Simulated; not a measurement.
# CH8SSi2: vertical energies of changing the electron count, by script

A script is to give vertical energies of changing the electron count; the system is CH8SSi2. SMILES: [SiH3]CS[SiH3].

All numbers are computed with an electronic-structure code, driven from Python. Level of theory: MP2/def2-SVPD.

### Step 1. Starting point

Bond lengths: Si1–C2 1.789 Å, C2–S3 1.788 Å, S3–Si4 2.198 Å, Si1–H5 1.513 Å, Si1–H6 1.516 Å, Si1–H7 1.498 Å, C2–H8 1.087 Å, C2–H9 1.116 Å, Si4–H10 1.417 Å, Si4–H11 1.497 Å, Si4–H12 1.491 Å. Angles (14 of 19 angles, heavy atoms first): Si1–C2–S3 110.8°, C2–S3–Si4 107.9°, Si1–C2–H8 112.2°, Si1–C2–H9 108.9°, S3–C2–H8 108.0°, S3–C2–H9 106.0°, C2–Si1–H5 113.4°, C2–Si1–H6 115.1°, C2–Si1–H7 111.1°, S3–Si4–H10 110.2°, S3–Si4–H11 104.0°, S3–Si4–H12 105.3°, H8–C2–H9 110.8°, H5–Si1–H6 107.1°.

The script holds or builds the structure itself.

### Step 2. The script

File ip.py:

```python
'''Removing and adding an electron on CH8SSi2 at fixed geometry.'''

import dft as az

SETTINGS = {
    'basis_set': 'def2-SVPD',
    'method': 'mp2',
}


def single_point(molecule, charge=0, unpaired=0):
    calc = molecule.calculation().basis(gaussian=SETTINGS['basis_set']).correlation(SETTINGS['method'])
    if charge:
        calc = calc.charge(charge)
    if unpaired:
        calc = calc.spin('collinear', total=unpaired)
    return calc.run(threads=1, backend='cpu').report['free_energy_ev']

GEOMETRY = '''
Si   -1.61310    0.73980    0.35740
C    -0.69530   -0.76310    0.67360
S     0.99870   -0.39360    1.11080
Si    2.14640   -0.17580   -0.75100
H    -1.11070    1.50740   -0.84580
H    -1.67190    1.71440    1.51660
H    -3.04390    0.43850    0.03050
H    -0.68290   -1.42610   -0.18720
H    -1.13640   -1.27580    1.56130
H     3.52770   -0.04950   -0.46200
H     1.78530   -1.39350   -1.54250
H     1.57300    1.02220   -1.42790
'''

mol = az.Crystal.molecule()
for line in GEOMETRY.strip().splitlines():
    symbol, *xyz = line.split()
    mol = mol.atom(symbol, [float(v) for v in xyz])

# delta-SCF style differences, no relaxation
parent = single_point(mol, 0, 0)
cation = single_point(mol, 1, 1)
print(f'E(N)   = {parent:.5f} eV')
print(f'E(N-1) = {cation:.5f} eV  (1 unpaired)')
print(f'vertical ionisation energy {cation - parent:.3f} eV')
anion = single_point(mol, -1, 1)
print(f'E(N+1) = {anion:.5f} eV  (1 unpaired)')
print(f'vertical electron affinity {parent - anion:.3f} eV' + ('' if anion < parent else ' (unbound in this basis)'))
print(f'fundamental gap IP - EA = {cation + anion - 2 * parent:.3f} eV')
```

### Step 3. Running it

Started as:

```
> python ip.py
```

Output:

```text
E(N)   = -27703.91704 eV
E(N-1) = -27695.12843 eV  (1 unpaired)
vertical ionisation energy 8.789 eV
E(N+1) = -27702.37505 eV  (1 unpaired)
vertical electron affinity -1.542 eV (unbound in this basis)
fundamental gap IP - EA = 10.331 eV
```

Run time: 2 min. Hardware: 1 thread of Arm Neoverse V2, shared host; peak memory 0.57 GiB.

### Step 4. The engine's runs

The 3 runs, in the order started:

```
run              system  unpaired or total moment  energy (eV)  <S²>  iterations in all  CPU time (s)
  1             CH8SSi2                   not set  -27703.9170  0.00                 14           4.7
  2  CH8SSi2, charge +1                         1  -27695.1284  0.76                 17            10
  3  CH8SSi2, charge -1                         1  -27702.3751  0.75                238           110
```

Totals carry meaning only in balanced differences at one level of theory.

### Step 5. What came out

| quantity | value |
| --- | --- |
| vertical ionisation energy | 8.789 eV |
| vertical electron affinity | -1.542 eV |
| runs compared | 3 |

The ionisation energy is a difference of two total energies at the neutral geometry. The added electron isn't bound in this basis, so the negative affinity reflects the basis as much as the molecule. At this unrelaxed geometry removing an electron costs 8.79 eV and an added one is unbound in this basis (by 1.54 eV). What to keep in mind:
- The geometry is a force-field or estimated start, not a minimum of this method, and the basis set is short of its limit. All parts are taken at fixed geometry, without zero-point energy. At an unrelaxed start these energies can be a whole eV from those at the minimum, and a small affinity can change sign.
- A negative electron affinity means that the anion is unbound here; its size hangs on the basis and tends to about zero as the basis grows, and so does its part in any gap built on it.
